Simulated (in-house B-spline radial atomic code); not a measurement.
# Ds²⁺: binding energies from hole states, part 2 of 2

Aim: binding energies of the shells of Ds²⁺, from runs with electrons taken out, set against the orbital energies of the parent.

Calculated with an in-house B-spline radial atomic code; Dirac-Coulomb Hartree-Fock. Aim: binding energies of the shells of Ds²⁺, from runs with electrons taken out, set against the orbital energies of the parent.

**5. The 4p1/2 hole**

The run's settings:

```ini
Z = 110
electrons = 107.0
configuration = 1s2 2s2 2p6 3s2 3p6 3d10 4s2 4p-1 4p+4 4d10 4f14 5s2 5p6 5d10 5f14 6s2 6p6 6d6 7s2
hamiltonian = dirac
method = hf
spin_polarised = False
nucleus = fermi
rms_radius = 6.0522139476378785
mass_number = 282
atomic_mass = 282.166174
speed_of_light = 137.035999084
```

From the record:

```text
{
  "status": "converged",
  "iterations": 10,
  "energy [hartree]": {"total": -44938.5431937, "kinetic": 62734.1183513, "nuclear": -122939.91368, "coulomb": 15909.4485363, "exact_exchange": -642.196400871},
  "breit [hartree]": {"gaunt": 82.10185, "retardation": -8.361839, "frequency_dependence": -2.371513},
  "qed [hartree]": {"self_energy": 78.56375, "uehling": -27.04563, "wichmann_kroll": 1.691073},
  "recoil [hartree]": 0.04360217,
  "total_with_corrections [hartree]": -44813.9219078,
  "orbitals [hartree, bohr; first row names the columns]": [
    ["name", "occ", "eps", "<r>"],
    ["1s1/2", 2.0, -6738.2561, 0.010167],
    ["2s1/2", 2.0, -1368.0413, 0.0417],
    ["2p1/2", 2.0, -1329.2013, 0.032585],
    ["2p3/2", 4.0, -969.36167, 0.04557],
    ["3s1/2", 2.0, -370.69632, 0.11018],
    ["3p1/2", 2.0, -352.17355, 0.10223],
    ["3p3/2", 4.0, -265.01253, 0.12517],
    ["3d3/2", 4.0, -236.77165, 0.10692],
    ["3d5/2", 6.0, -221.62065, 0.11327],
    ["4s1/2", 2.0, -108.19507, 0.23631],
    ["4p1/2", 1.0, -99.720605, 0.23277],
    ["4p3/2", 4.0, -74.463319, 0.27322],
    ["4d3/2", 4.0, -60.467385, 0.26506],
    ["4d5/2", 6.0, -56.574811, 0.27596],
    ["4f5/2", 6.0, -38.470986, 0.25519],
    ["4f7/2", 8.0, -37.361501, 0.26029],
    ["5s1/2", 2.0, -29.573443, 0.47045],
    ["5p1/2", 2.0, -25.522105, 0.47903],
    ["5p3/2", 4.0, -18.496873, 0.55954],
    ["5d3/2", 4.0, -12.566731, 0.59416],
    ["5d5/2", 6.0, -11.53743, 0.61869],
    ["5f5/2", 6.0, -4.4526459, 0.71936],
    ["5f7/2", 8.0, -4.238045, 0.73549],
    ["6s1/2", 2.0, -6.6076525, 0.96964],
    ["6p1/2", 2.0, -5.0878863, 1.0366],
    ["6p3/2", 4.0, -3.5614957, 1.2527],
    ["6d3/2", 2.4, -1.790897, 1.5611],
    ["6d5/2", 3.6, -1.6755529, 1.6473],
    ["7s1/2", 2.0, -1.4944615, 2.2231]
  ],
  "sum_r [bohr^k]": {"-1": 1118.375, "1": 54.0839, "2": 58.22488},
  "energy_minus_base [hartree]": 96.7230333,
  "energy_minus_base_with_corrections [hartree]": 96.2472511
}
```

Run time: 1.7 s. Hardware: 1 thread, shared host.

**6. The 4p3/2 hole**

The run's settings:

```ini
Z = 110
electrons = 107.0
configuration = 1s2 2s2 2p6 3s2 3p6 3d10 4s2 4p-2 4p+3 4d10 4f14 5s2 5p6 5d10 5f14 6s2 6p6 6d6 7s2
hamiltonian = dirac
method = hf
spin_polarised = False
nucleus = fermi
rms_radius = 6.0522139476378785
mass_number = 282
atomic_mass = 282.166174
speed_of_light = 137.035999084
```

From the record:

```text
{
  "status": "converged",
  "iterations": 10,
  "energy [hartree]": {"total": -44963.3133011, "kinetic": 62845.6066643, "nuclear": -123093.948119, "coulomb": 15928.5244865, "exact_exchange": -643.496332888},
  "breit [hartree]": {"gaunt": 82.34098, "retardation": -8.36587, "frequency_dependence": -2.321173},
  "qed [hartree]": {"self_energy": 78.60309, "uehling": -27.08516, "wichmann_kroll": 1.693979},
  "recoil [hartree]": 0.04327545,
  "total_with_corrections [hartree]": -44838.4041736,
  "orbitals [hartree, bohr; first row names the columns]": [
    ["name", "occ", "eps", "<r>"],
    ["1s1/2", 2.0, -6737.2602, 0.010168],
    ["2s1/2", 2.0, -1367.478, 0.041704],
    ["2p1/2", 2.0, -1328.7566, 0.032583],
    ["2p3/2", 4.0, -968.78795, 0.045577],
    ["3s1/2", 2.0, -370.27866, 0.11021],
    ["3p1/2", 2.0, -351.93877, 0.10215],
    ["3p3/2", 4.0, -264.57449, 0.12532],
    ["3d3/2", 4.0, -236.42193, 0.10697],
    ["3d5/2", 6.0, -221.21582, 0.11331],
    ["4s1/2", 2.0, -108.05587, 0.23632],
    ["4p1/2", 2.0, -99.353835, 0.23214],
    ["4p3/2", 3.0, -74.370049, 0.27439],
    ["4d3/2", 4.0, -60.570909, 0.26508],
    ["4d5/2", 6.0, -56.288439, 0.27635],
    ["4f5/2", 6.0, -38.3882, 0.25564],
    ["4f7/2", 8.0, -37.146294, 0.26082],
    ["5s1/2", 2.0, -29.544162, 0.4709],
    ["5p1/2", 2.0, -25.560282, 0.47959],
    ["5p3/2", 4.0, -18.462135, 0.55933],
    ["5d3/2", 4.0, -12.576471, 0.59436],
    ["5d5/2", 6.0, -11.521441, 0.6193],
    ["5f5/2", 6.0, -4.450149, 0.72003],
    ["5f7/2", 8.0, -4.2298893, 0.73656],
    ["6s1/2", 2.0, -6.6058075, 0.96996],
    ["6p1/2", 2.0, -5.0976394, 1.036],
    ["6p3/2", 4.0, -3.5568586, 1.2537],
    ["6d3/2", 2.4, -1.7925356, 1.5605],
    ["6d5/2", 3.6, -1.6744125, 1.6484],
    ["7s1/2", 2.0, -1.4942972, 2.2235]
  ],
  "sum_r [bohr^k]": {"-1": 1119.776, "1": 54.08123, "2": 58.26381},
  "energy_minus_base [hartree]": 71.9529259,
  "energy_minus_base_with_corrections [hartree]": 71.7649853
}
```

Wall time 1.7 s (1 thread, shared host).

**7. The 4d3/2 hole**

The run's settings:

```ini
Z = 110
electrons = 107.0
configuration = 1s2 2s2 2p6 3s2 3p6 3d10 4s2 4p6 4d-3 4d+6 4f14 5s2 5p6 5d10 5f14 6s2 6p6 6d6 7s2
hamiltonian = dirac
method = hf
spin_polarised = False
nucleus = fermi
rms_radius = 6.0522139476378785
mass_number = 282
atomic_mass = 282.166174
speed_of_light = 137.035999084
```

From the record:

```text
{
  "status": "converged",
  "iterations": 10,
  "energy [hartree]": {"total": -44977.1576514, "kinetic": 62861.6602033, "nuclear": -123120.095381, "coulomb": 15925.4794657, "exact_exchange": -644.201939657},
  "breit [hartree]": {"gaunt": 82.41712, "retardation": -8.389073, "frequency_dependence": -2.355359},
  "qed [hartree]": {"self_energy": 78.6567, "uehling": -27.08543, "wichmann_kroll": 1.694075},
  "recoil [hartree]": 0.04334654,
  "total_with_corrections [hartree]": -44852.1762691,
  "orbitals [hartree, bohr; first row names the columns]": [
    ["name", "occ", "eps", "<r>"],
    ["1s1/2", 2.0, -6737.1067, 0.010168],
    ["2s1/2", 2.0, -1367.57, 0.041704],
    ["2p1/2", 2.0, -1328.7284, 0.032584],
    ["2p3/2", 4.0, -968.94175, 0.045575],
    ["3s1/2", 2.0, -370.40586, 0.1102],
    ["3p1/2", 2.0, -352.00659, 0.10215],
    ["3p3/2", 4.0, -264.72897, 0.1252],
    ["3d3/2", 4.0, -236.4325, 0.10707],
    ["3d5/2", 6.0, -221.34241, 0.11329],
    ["4s1/2", 2.0, -108.27693, 0.23635],
    ["4p1/2", 2.0, -99.176413, 0.2321],
    ["4p3/2", 4.0, -74.388323, 0.27336],
    ["4d3/2", 3.0, -60.604769, 0.26609],
    ["4d5/2", 6.0, -56.485095, 0.2762],
    ["4f5/2", 6.0, -38.272742, 0.25549],
    ["4f7/2", 8.0, -37.235821, 0.26072],
    ["5s1/2", 2.0, -29.5635, 0.47069],
    ["5p1/2", 2.0, -25.543087, 0.47969],
    ["5p3/2", 4.0, -18.491084, 0.5598],
    ["5d3/2", 4.0, -12.54864, 0.59379],
    ["5d5/2", 6.0, -11.53212, 0.61904],
    ["5f5/2", 6.0, -4.445669, 0.72024],
    ["5f7/2", 8.0, -4.2330609, 0.73621],
    ["6s1/2", 2.0, -6.6085407, 0.96973],
    ["6p1/2", 2.0, -5.0948579, 1.0361],
    ["6p3/2", 4.0, -3.5613181, 1.2529],
    ["6d3/2", 2.4, -1.7892025, 1.5624],
    ["6d5/2", 3.6, -1.6752889, 1.6477],
    ["7s1/2", 2.0, -1.4946357, 2.2231]
  ],
  "sum_r [bohr^k]": {"-1": 1120.014, "1": 54.08056, "2": 58.25298},
  "energy_minus_base [hartree]": 58.1085756,
  "energy_minus_base_with_corrections [hartree]": 57.9928898
}
```

It took 1.7 s on 1 thread, shared host.

**8. The 4d5/2 hole**

The run's settings:

```ini
Z = 110
electrons = 107.0
configuration = 1s2 2s2 2p6 3s2 3p6 3d10 4s2 4p6 4d-4 4d+5 4f14 5s2 5p6 5d10 5f14 6s2 6p6 6d6 7s2
hamiltonian = dirac
method = hf
spin_polarised = False
nucleus = fermi
rms_radius = 6.0522139476378785
mass_number = 282
atomic_mass = 282.166174
speed_of_light = 137.035999084
```

From the record:

```text
{
  "status": "converged",
  "iterations": 10,
  "energy [hartree]": {"total": -44981.2470592, "kinetic": 62874.3366096, "nuclear": -123141.341732, "coulomb": 15930.231802, "exact_exchange": -644.473738358},
  "breit [hartree]": {"gaunt": 82.47258, "retardation": -8.389706, "frequency_dependence": -2.352141},
  "qed [hartree]": {"self_energy": 78.64752, "uehling": -27.08492, "wichmann_kroll": 1.694046},
  "recoil [hartree]": 0.04333675,
  "total_with_corrections [hartree]": -44856.2163401,
  "orbitals [hartree, bohr; first row names the columns]": [
    ["name", "occ", "eps", "<r>"],
    ["1s1/2", 2.0, -6736.9096, 0.010168],
    ["2s1/2", 2.0, -1367.4122, 0.041705],
    ["2p1/2", 2.0, -1328.6215, 0.032586],
    ["2p3/2", 4.0, -968.74229, 0.045576],
    ["3s1/2", 2.0, -370.31107, 0.1102],
    ["3p1/2", 2.0, -351.93968, 0.10215],
    ["3p3/2", 4.0, -264.62721, 0.1252],
    ["3d3/2", 4.0, -236.44142, 0.10696],
    ["3d5/2", 6.0, -221.18733, 0.11342],
    ["4s1/2", 2.0, -108.23277, 0.23638],
    ["4p1/2", 2.0, -99.402102, 0.23218],
    ["4p3/2", 4.0, -74.226387, 0.27347],
    ["4d3/2", 4.0, -60.60541, 0.26507],
    ["4d5/2", 5.0, -56.424868, 0.27747],
    ["4f5/2", 6.0, -38.389372, 0.25565],
    ["4f7/2", 8.0, -37.081799, 0.2608],
    ["5s1/2", 2.0, -29.55553, 0.4708],
    ["5p1/2", 2.0, -25.563419, 0.47956],
    ["5p3/2", 4.0, -18.479092, 0.56002],
    ["5d3/2", 4.0, -12.57825, 0.59435],
    ["5d5/2", 6.0, -11.510582, 0.61845],
    ["5f5/2", 6.0, -4.4504045, 0.72005],
    ["5f7/2", 8.0, -4.2275982, 0.73677],
    ["6s1/2", 2.0, -6.6082792, 0.96981],
    ["6p1/2", 2.0, -5.0984433, 1.0359],
    ["6p3/2", 4.0, -3.5598371, 1.2532],
    ["6d3/2", 2.4, -1.7927305, 1.5604],
    ["6d5/2", 3.6, -1.6729615, 1.6494],
    ["7s1/2", 2.0, -1.494671, 2.2232]
  ],
  "sum_r [bohr^k]": {"-1": 1120.207, "1": 54.08055, "2": 58.26611},
  "energy_minus_base [hartree]": 54.0191678,
  "energy_minus_base_with_corrections [hartree]": 53.9528188
}
```

It took 1.6 s on 1 thread, shared host.

**9. Results**

This closing draws on all 2 parts.

| hole | ΔSCF (eV) | with Breit, QED, recoil (eV) | −ε of the parent (eV) | −ε less ΔSCF (eV) |
| --- | --- | --- | --- | --- |
| 3d3/2 | 6329.49 | 6312.40 | 6374.85 | 45.37 |
| 3d5/2 | 5918.52 | 5906.64 | 5962.07 | 43.55 |
| 4s | 2874.95 | 2861.98 | 2898.16 | 23.21 |
| 4p1/2 | 2631.97 | 2619.02 | 2655.66 | 23.70 |
| 4p3/2 | 1957.94 | 1952.82 | 1978.31 | 20.37 |
| 4d3/2 | 1581.21 | 1578.07 | 1602.30 | 21.08 |
| 4d5/2 | 1469.94 | 1468.13 | 1490.16 | 20.22 |

Every ΔSCF value lies below −ε, since the other electrons relax into the hole: by 45.4 eV for 3d3/2 and 20.22 eV for 4d5/2. The spin-orbit splitting of the 3d hole is 405.77 eV with those corrections. Two partly filled shells share a symmetry and can mix in the average, which may lower the energy, in these hole states: 3d3/2; 3d5/2; 4d3/2; 4d5/2. Values are for the free ion, measured from the vacuum level.
